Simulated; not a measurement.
# A P vacancy in zincblende AlP, 63 atoms, charge +3

Wanted: path and barrier of the jump (PBEsol and HSE06).

All numbers are computed with an electronic-structure code (PAW, plane waves).

## (1) The starting cell

63 atoms (32 Al, 31 P); a = 10.940 Å, b = 10.940 Å, c = 10.940 Å, α = 90.00°, β = 90.00°, γ = 90.00°. All atoms were shaken off their sites by about 0.02 Å along each axis. Defect site 1: (0.625, 0.625, 0.625).

Plan of the steps: (2) PBEsol relaxation at the single k point (¼, ¼, ¼), on 1 × NVIDIA GB200 with 8 threads of Arm Neoverse-V2; (3) HSE06 single point at the single k point (¼, ¼, ¼), on 1 × NVIDIA GB200 with 8 threads of Arm Neoverse-V2; (4) PBEsol band at the single k point (¼, ¼, ¼), on 1 × NVIDIA GB200 with 8 threads of Arm Neoverse-V2; (5) HSE06 single point at the single k point (¼, ¼, ¼), on 1 × NVIDIA GB200 with 8 threads of Arm Neoverse-V2.

## (2) Relaxation of the positions (PBEsol)

The input, in.yaml:

```yaml
crystal:
  lattice:
    - [10.940000, 0.000000, 0.000000]
    - [0.000000, 10.940000, 0.000000]
    - [0.000000, 0.000000, 10.940000]
  atoms:
    - { symbol: Al, position: [0.999069, 0.998947, 0.999266] }
    - { symbol: Al, position: [0.996736, 0.001281, 0.500140] }
    - { symbol: Al, position: [0.002249, 0.501686, 0.002162] }
    - { symbol: Al, position: [0.999547, 0.501244, 0.499734] }
    - { symbol: Al, position: [0.498022, 0.999171, 0.998654] }
    - { symbol: Al, position: [0.497964, 0.999908, 0.504157] }
    - { symbol: Al, position: [0.500535, 0.499762, 0.002025] }
    - { symbol: Al, position: [0.501090, 0.502711, 0.501900] }
    - { symbol: Al, position: [0.251499, 0.246203, 0.999523] }
    - { symbol: Al, position: [0.247757, 0.250966, 0.499254] }
    - { symbol: Al, position: [0.249533, 0.749511, 0.998973] }
    - { symbol: Al, position: [0.252110, 0.749757, 0.501404] }
    - { symbol: Al, position: [0.749728, 0.251383, 0.000854] }
    - { symbol: Al, position: [0.750114, 0.249039, 0.496120] }
    - { symbol: Al, position: [0.751895, 0.749905, 0.999110] }
    - { symbol: Al, position: [0.747015, 0.751961, 0.499572] }
    - { symbol: Al, position: [0.253599, 0.996011, 0.248388] }
    - { symbol: Al, position: [0.253241, 0.997353, 0.745984] }
    - { symbol: Al, position: [0.250737, 0.497242, 0.252302] }
    - { symbol: Al, position: [0.248325, 0.497458, 0.749917] }
    - { symbol: Al, position: [0.750876, 0.999915, 0.251533] }
    - { symbol: Al, position: [0.749291, 0.999950, 0.751304] }
    - { symbol: Al, position: [0.750968, 0.497047, 0.252286] }
    - { symbol: Al, position: [0.754364, 0.498557, 0.749620] }
    - { symbol: Al, position: [0.999910, 0.246317, 0.252805] }
    - { symbol: Al, position: [0.001305, 0.250777, 0.747296] }
    - { symbol: Al, position: [0.001894, 0.747627, 0.248103] }
    - { symbol: Al, position: [0.999660, 0.749506, 0.750607] }
    - { symbol: Al, position: [0.502347, 0.247937, 0.244382] }
    - { symbol: Al, position: [0.498352, 0.249590, 0.751279] }
    - { symbol: Al, position: [0.499933, 0.745226, 0.248541] }
    - { symbol: Al, position: [0.499359, 0.747846, 0.748737] }
    - { symbol: P, position: [0.125044, 0.123184, 0.122428] }
    - { symbol: P, position: [0.128817, 0.125913, 0.625700] }
    - { symbol: P, position: [0.126909, 0.623679, 0.124422] }
    - { symbol: P, position: [0.125083, 0.623304, 0.626506] }
    - { symbol: P, position: [0.621019, 0.122078, 0.124766] }
    - { symbol: P, position: [0.623795, 0.123478, 0.627521] }
    - { symbol: P, position: [0.627022, 0.624413, 0.124856] }
    - { symbol: P, position: [0.371085, 0.375220, 0.125725] }
    - { symbol: P, position: [0.377266, 0.374582, 0.626378] }
    - { symbol: P, position: [0.378049, 0.870287, 0.127738] }
    - { symbol: P, position: [0.375924, 0.875831, 0.626229] }
    - { symbol: P, position: [0.877307, 0.371195, 0.125952] }
    - { symbol: P, position: [0.870946, 0.374842, 0.623846] }
    - { symbol: P, position: [0.872926, 0.877901, 0.122594] }
    - { symbol: P, position: [0.872769, 0.876588, 0.621560] }
    - { symbol: P, position: [0.375522, 0.124613, 0.374364] }
    - { symbol: P, position: [0.375124, 0.124144, 0.875577] }
    - { symbol: P, position: [0.374659, 0.623443, 0.375431] }
    - { symbol: P, position: [0.374882, 0.625252, 0.875411] }
    - { symbol: P, position: [0.876022, 0.121536, 0.375665] }
    - { symbol: P, position: [0.873416, 0.125599, 0.879229] }
    - { symbol: P, position: [0.876703, 0.625261, 0.372748] }
    - { symbol: P, position: [0.877871, 0.624187, 0.875675] }
    - { symbol: P, position: [0.127350, 0.371178, 0.375846] }
    - { symbol: P, position: [0.128211, 0.374557, 0.876198] }
    - { symbol: P, position: [0.127002, 0.879639, 0.374960] }
    - { symbol: P, position: [0.124754, 0.872738, 0.878219] }
    - { symbol: P, position: [0.625973, 0.373447, 0.377832] }
    - { symbol: P, position: [0.622037, 0.375745, 0.875965] }
    - { symbol: P, position: [0.626327, 0.874918, 0.373737] }
    - { symbol: P, position: [0.623648, 0.872789, 0.871823] }
  symmetry: { detect: false }
kpoints:
  mp_grid: { grid: [1, 1, 1], shift: [0.25, 0.25, 0.25] }
hamiltonian:
  xc: pbesol
total_charge: 3
scf:
  occupations: { method: fermi_dirac, width: 0.01 }
relax:
  f_tol: 0.03
  max_steps: 80
  escape_saddle: false
  adjacent_minimum: "off"
output:
  forces: true
  eigenvalues: true
  populations: true
  charged_corrections: { epsilon: 9.8 }
```

Run with:

```
$ dft run in.yaml --threads 8 --pin off --max-ram 118750MiB --runs-dir r --events-out ev --progress --plain --backend cuda --devices 0, --max-vram 170GiB
```

The log of this run was not kept. Its report gave:

```csv
item,value
plane waves,25677
k points,1
bands,187
electrons,248
SCF iterations of the last step,6
free energy (eV),-39776.1784
E at zero smearing (eV),-39776.1784
Fermi energy (eV),5.250
largest force (eV/Å),0.014 on atom 18
monopole term (eV),1.715
```

Wall time 4.6 s (1 × NVIDIA GB200 with 8 threads of Arm Neoverse-V2, shared host); peak host memory 1.8 GiB.

Step by step:

```csv
accepted step,energy change (eV),largest force component (eV/Å),SCF cycles
1,0.000,0.929,11
2,-0.560,0.405,9
3,-1.228,0.776,7
4,-1.711,0.573,6
5,-1.994,0.162,7
6,-2.020,0.043,6
7,-2.022,0.013,6
```

Largest shifts, less the median shift:

```csv
atom,shift (Å),dx,dy,dz
Al8,0.614,-0.341,-0.373,-0.349
Al32,0.575,-0.310,0.340,0.344
Al16,0.564,0.365,0.296,-0.311
Al24,0.540,0.284,-0.315,0.335
P47,0.108,0.056,-0.001,0.093
P63,0.103,0.069,0.040,0.066
Al18,0.085,-0.049,0.040,0.057
P45,0.081,0.068,-0.035,-0.027
```

The shell about the vacant site (Å):

```csv
atom,before (Å),after (Å),own shift (Å)
Al32,2.351,2.925,0.574
Al16,2.365,2.929,0.566
Al24,2.403,2.938,0.536
Al8,2.333,2.948,0.616
```

Spacing of the frontier levels at the single k point (¼, ¼, ¼): 1.37 eV (4.564 to 5.930 eV).

## (3) HSE06 single point

The input, in.yaml:

```yaml
crystal:
  lattice:
    - [10.940000, 0.000000, 0.000000]
    - [0.000000, 10.940000, 0.000000]
    - [0.000000, 0.000000, 10.940000]
  atoms:
    - { symbol: Al, position: [0.000953, 0.999865, 0.000785] }
    - { symbol: Al, position: [0.001982, 0.000926, 0.499265] }
    - { symbol: Al, position: [0.001961, 0.498268, 0.001845] }
    - { symbol: Al, position: [0.003722, 0.499292, 0.500215] }
    - { symbol: Al, position: [0.499347, 0.000877, 0.001783] }
    - { symbol: Al, position: [0.500405, 0.002615, 0.500191] }
    - { symbol: Al, position: [0.500421, 0.499310, 0.003478] }
    - { symbol: Al, position: [0.469788, 0.468782, 0.469682] }
    - { symbol: Al, position: [0.249679, 0.248578, 0.000411] }
    - { symbol: Al, position: [0.248195, 0.247111, 0.498713] }
    - { symbol: Al, position: [0.248629, 0.750136, 0.001976] }
    - { symbol: Al, position: [0.246209, 0.748488, 0.500166] }
    - { symbol: Al, position: [0.751208, 0.247500, 0.002052] }
    - { symbol: Al, position: [0.749598, 0.245115, 0.500165] }
    - { symbol: Al, position: [0.750373, 0.749247, 0.004318] }
    - { symbol: Al, position: [0.780322, 0.779202, 0.470802] }
    - { symbol: Al, position: [0.249709, 0.999533, 0.249524] }
    - { symbol: Al, position: [0.248625, 0.001131, 0.750897] }
    - { symbol: Al, position: [0.248153, 0.497870, 0.247896] }
    - { symbol: Al, position: [0.246347, 0.499254, 0.749498] }
    - { symbol: Al, position: [0.751121, 0.001064, 0.248393] }
    - { symbol: Al, position: [0.750383, 0.003361, 0.750291] }
    - { symbol: Al, position: [0.749558, 0.499286, 0.246212] }
    - { symbol: Al, position: [0.780189, 0.469917, 0.779898] }
    - { symbol: Al, position: [0.000614, 0.248600, 0.249567] }
    - { symbol: Al, position: [0.002164, 0.247492, 0.750979] }
    - { symbol: Al, position: [0.002145, 0.750035, 0.248355] }
    - { symbol: Al, position: [0.004578, 0.749280, 0.750244] }
    - { symbol: Al, position: [0.498864, 0.247064, 0.247874] }
    - { symbol: Al, position: [0.500431, 0.245208, 0.749446] }
    - { symbol: Al, position: [0.500413, 0.748538, 0.246116] }
    - { symbol: Al, position: [0.470931, 0.779081, 0.779874] }
    - { symbol: P, position: [0.125489, 0.124381, 0.125303] }
    - { symbol: P, position: [0.125357, 0.124301, 0.625064] }
    - { symbol: P, position: [0.125314, 0.624244, 0.125064] }
    - { symbol: P, position: [0.125005, 0.624122, 0.625147] }
    - { symbol: P, position: [0.625278, 0.124216, 0.125081] }
    - { symbol: P, position: [0.625277, 0.123801, 0.625141] }
    - { symbol: P, position: [0.625282, 0.624174, 0.124815] }
    - { symbol: P, position: [0.375001, 0.373949, 0.125094] }
    - { symbol: P, position: [0.373088, 0.371937, 0.628794] }
    - { symbol: P, position: [0.375256, 0.874537, 0.125051] }
    - { symbol: P, position: [0.372924, 0.875981, 0.621067] }
    - { symbol: P, position: [0.875621, 0.374150, 0.125060] }
    - { symbol: P, position: [0.877052, 0.371821, 0.621091] }
    - { symbol: P, position: [0.875929, 0.874898, 0.125714] }
    - { symbol: P, position: [0.877782, 0.876687, 0.629735] }
    - { symbol: P, position: [0.375035, 0.124266, 0.374837] }
    - { symbol: P, position: [0.375266, 0.124073, 0.875432] }
    - { symbol: P, position: [0.373031, 0.627815, 0.372870] }
    - { symbol: P, position: [0.372989, 0.620238, 0.876915] }
    - { symbol: P, position: [0.875614, 0.124013, 0.375025] }
    - { symbol: P, position: [0.875989, 0.124853, 0.875846] }
    - { symbol: P, position: [0.877043, 0.620235, 0.372843] }
    - { symbol: P, position: [0.877771, 0.628745, 0.877568] }
    - { symbol: P, position: [0.125420, 0.373956, 0.374823] }
    - { symbol: P, position: [0.125152, 0.374110, 0.875477] }
    - { symbol: P, position: [0.125100, 0.874560, 0.375039] }
    - { symbol: P, position: [0.126006, 0.874909, 0.875818] }
    - { symbol: P, position: [0.628852, 0.371945, 0.372935] }
    - { symbol: P, position: [0.621357, 0.371887, 0.876883] }
    - { symbol: P, position: [0.621371, 0.875933, 0.372854] }
    - { symbol: P, position: [0.629816, 0.876571, 0.877538] }
  symmetry: { detect: false }
kpoints:
  mp_grid: { grid: [1, 1, 1], shift: [0.25, 0.25, 0.25] }
hamiltonian:
  xc: hse06
total_charge: 3
scf:
  occupations: { method: fermi_dirac, width: 0.01 }
output:
  forces: true
  eigenvalues: true
  populations: true
  charged_corrections: { epsilon: 9.8 }
  eigenstates: { kpoints: [[0.25, 0.25, 0.25]], e_range: [-6.0, 6.0], localisation: true }
```

Run with:

```
$ dft run in.yaml --threads 8 --pin off --max-ram 118750MiB --runs-dir r --events-out ev --progress --plain --backend cuda --devices 0, --max-vram 170GiB
```

The log of this run was not kept. Its report gave:

```csv
item,value
plane waves,25677
k points,1
bands,187
electrons,248
SCF iterations,19
outer exchange loops,2
free energy (eV),-40710.7490
E at zero smearing (eV),-40710.7490
Fermi energy (eV),5.200
largest force (eV/Å),0.087 on atom 51
monopole term (eV),1.715
```

Run time: 10 s. Hardware: 1 × NVIDIA GB200 with 8 threads of Arm Neoverse-V2, shared host; peak host memory 3.2 GiB.

Spacing of the frontier levels at the single k point (¼, ¼, ¼): 2.14 eV (4.126 to 6.267 eV).

The states next to the gap (eigenstates.tsv), from the top filled level:

```csv
level (eV),spin,filling,atoms sharing it,main element,its share,largest atom
-0.53,both,2.00,41.5,P,0.71,–
-0.53,both,2.00,41.5,P,0.71,–
-0.28,both,2.00,34.1,P,0.72,–
-0.28,both,2.00,34.1,P,0.72,–
-0.23,both,2.00,40.2,P,0.73,–
0.00,both,2.00,46.1,P,0.74,–
0.00,both,2.00,46.1,P,0.74,–
2.14,both,0.00,16.9,Al,0.70,Al24 (0.12)
```

The largest force by HSE06 is only 0.09 eV/Å (on P51), so the positions lie close to this level's own in this cell.

## (4) Nudged elastic band for the jump

Changes to in.yaml since step 3:

```diff
@@ -73,3 +73,3 @@
 hamiltonian:
-  xc: hse06
+  xc: pbesol
 total_charge: 3
@@ -77,7 +77,70 @@
   occupations: { method: fermi_dirac, width: 0.01 }
-output:
-  forces: true
-  eigenvalues: true
-  populations: true
-  charged_corrections: { epsilon: 9.8 }
-  eigenstates: { kpoints: [[0.25, 0.25, 0.25]], e_range: [-6.0, 6.0], localisation: true }
+neb:
+  images: 5
+  f_tol: 0.06
+  max_iterations: 90
+  relax_end_points: true
+  final_atoms:
+    - { symbol: Al, position: [0.000953, 0.999865, 0.000785] }
+    - { symbol: Al, position: [0.001982, 0.000926, 0.499265] }
+    - { symbol: Al, position: [0.001961, 0.498268, 0.001845] }
+    - { symbol: Al, position: [0.003722, 0.499292, 0.500215] }
+    - { symbol: Al, position: [0.499347, 0.000877, 0.001783] }
+    - { symbol: Al, position: [0.500405, 0.002615, 0.500191] }
+    - { symbol: Al, position: [0.500421, 0.499310, 0.003478] }
+    - { symbol: Al, position: [0.469788, 0.468782, 0.469682] }
+    - { symbol: Al, position: [0.249679, 0.248578, 0.000411] }
+    - { symbol: Al, position: [0.248195, 0.247111, 0.498713] }
+    - { symbol: Al, position: [0.248629, 0.750136, 0.001976] }
+    - { symbol: Al, position: [0.246209, 0.748488, 0.500166] }
+    - { symbol: Al, position: [0.751208, 0.247500, 0.002052] }
+    - { symbol: Al, position: [0.749598, 0.245115, 0.500165] }
+    - { symbol: Al, position: [0.750373, 0.749247, 0.004318] }
+    - { symbol: Al, position: [0.780322, 0.779202, 0.470802] }
+    - { symbol: Al, position: [0.249709, 0.999533, 0.249524] }
+    - { symbol: Al, position: [0.248625, 0.001131, 0.750897] }
+    - { symbol: Al, position: [0.248153, 0.497870, 0.247896] }
+    - { symbol: Al, position: [0.246347, 0.499254, 0.749498] }
+    - { symbol: Al, position: [0.751121, 0.001064, 0.248393] }
+    - { symbol: Al, position: [0.750383, 0.003361, 0.750291] }
+    - { symbol: Al, position: [0.749558, 0.499286, 0.246212] }
+    - { symbol: Al, position: [0.780189, 0.469917, 0.779898] }
+    - { symbol: Al, position: [0.000614, 0.248600, 0.249567] }
+    - { symbol: Al, position: [0.002164, 0.247492, 0.750979] }
+    - { symbol: Al, position: [0.002145, 0.750035, 0.248355] }
+    - { symbol: Al, position: [0.004578, 0.749280, 0.750244] }
+    - { symbol: Al, position: [0.498864, 0.247064, 0.247874] }
+    - { symbol: Al, position: [0.500431, 0.245208, 0.749446] }
+    - { symbol: Al, position: [0.500413, 0.748538, 0.246116] }
+    - { symbol: Al, position: [0.470931, 0.779081, 0.779874] }
+    - { symbol: P, position: [0.125489, 0.124381, 0.125303] }
+    - { symbol: P, position: [0.125357, 0.124301, 0.625064] }
+    - { symbol: P, position: [0.125314, 0.624244, 0.125064] }
+    - { symbol: P, position: [0.125005, 0.624122, 0.625147] }
+    - { symbol: P, position: [0.625278, 0.124216, 0.125081] }
+    - { symbol: P, position: [0.625277, 0.123801, 0.625141] }
+    - { symbol: P, position: [0.625282, 0.624174, 0.124815] }
+    - { symbol: P, position: [0.375001, 0.373949, 0.125094] }
+    - { symbol: P, position: [0.373088, 0.371937, 0.628794] }
+    - { symbol: P, position: [0.375256, 0.874537, 0.125051] }
+    - { symbol: P, position: [0.625000, 0.625000, 0.625000] }
+    - { symbol: P, position: [0.875621, 0.374150, 0.125060] }
+    - { symbol: P, position: [0.877052, 0.371821, 0.621091] }
+    - { symbol: P, position: [0.875929, 0.874898, 0.125714] }
+    - { symbol: P, position: [0.877782, 0.876687, 0.629735] }
+    - { symbol: P, position: [0.375035, 0.124266, 0.374837] }
+    - { symbol: P, position: [0.375266, 0.124073, 0.875432] }
+    - { symbol: P, position: [0.373031, 0.627815, 0.372870] }
+    - { symbol: P, position: [0.372989, 0.620238, 0.876915] }
+    - { symbol: P, position: [0.875614, 0.124013, 0.375025] }
+    - { symbol: P, position: [0.875989, 0.124853, 0.875846] }
+    - { symbol: P, position: [0.877043, 0.620235, 0.372843] }
+    - { symbol: P, position: [0.877771, 0.628745, 0.877568] }
+    - { symbol: P, position: [0.125420, 0.373956, 0.374823] }
+    - { symbol: P, position: [0.125152, 0.374110, 0.875477] }
+    - { symbol: P, position: [0.125100, 0.874560, 0.375039] }
+    - { symbol: P, position: [0.126006, 0.874909, 0.875818] }
+    - { symbol: P, position: [0.628852, 0.371945, 0.372935] }
+    - { symbol: P, position: [0.621357, 0.371887, 0.876883] }
+    - { symbol: P, position: [0.621371, 0.875933, 0.372854] }
+    - { symbol: P, position: [0.629816, 0.876571, 0.877538] }
```

Run with:

```
$ dft run in.yaml --threads 8 --pin off --max-ram 118750MiB --runs-dir r --events-out ev --progress --plain --backend cuda --devices 0, --max-vram 170GiB
```

Only the run's report was kept, not its log:

```csv
item,value
plane waves,25677
k points,1
bands,187
electrons,248
SCF iterations of the last step,5
free energy (eV),-39774.1279
E at zero smearing (eV),-39774.1279
Fermi energy (eV),5.399
largest force (eV/Å),0.055 on atom 43
```

Wall time 23 s (1 × NVIDIA GB200 with 8 threads of Arm Neoverse-V2, shared host); peak host memory 2.4 GiB.

The converged band, image by image:

```csv
image,path (Å),energy (eV),P43: x,y,z (Å)
0,0.00,0.000,4.080,9.583,6.795
1,0.88,0.761,4.505,9.154,6.656
2,1.76,1.719,4.994,8.669,6.416
3,2.64,2.051,5.475,8.199,6.314
4,3.52,1.720,5.945,7.718,6.416
5,4.40,0.763,6.431,7.228,6.656
6,5.28,0.000,6.860,6.803,6.797
```

At the highest image the nearest atoms to P43 are Al32 at 2.30 Å, Al6 at 2.71 Å, Al16 at 2.71 Å, Al12 at 2.74 Å, Al8 at 2.74 Å.

The barrier read from these images is 2.05 eV, at the single k point (¼, ¼, ¼) in a cell of 63 atoms.

[end of part 1 of 2]
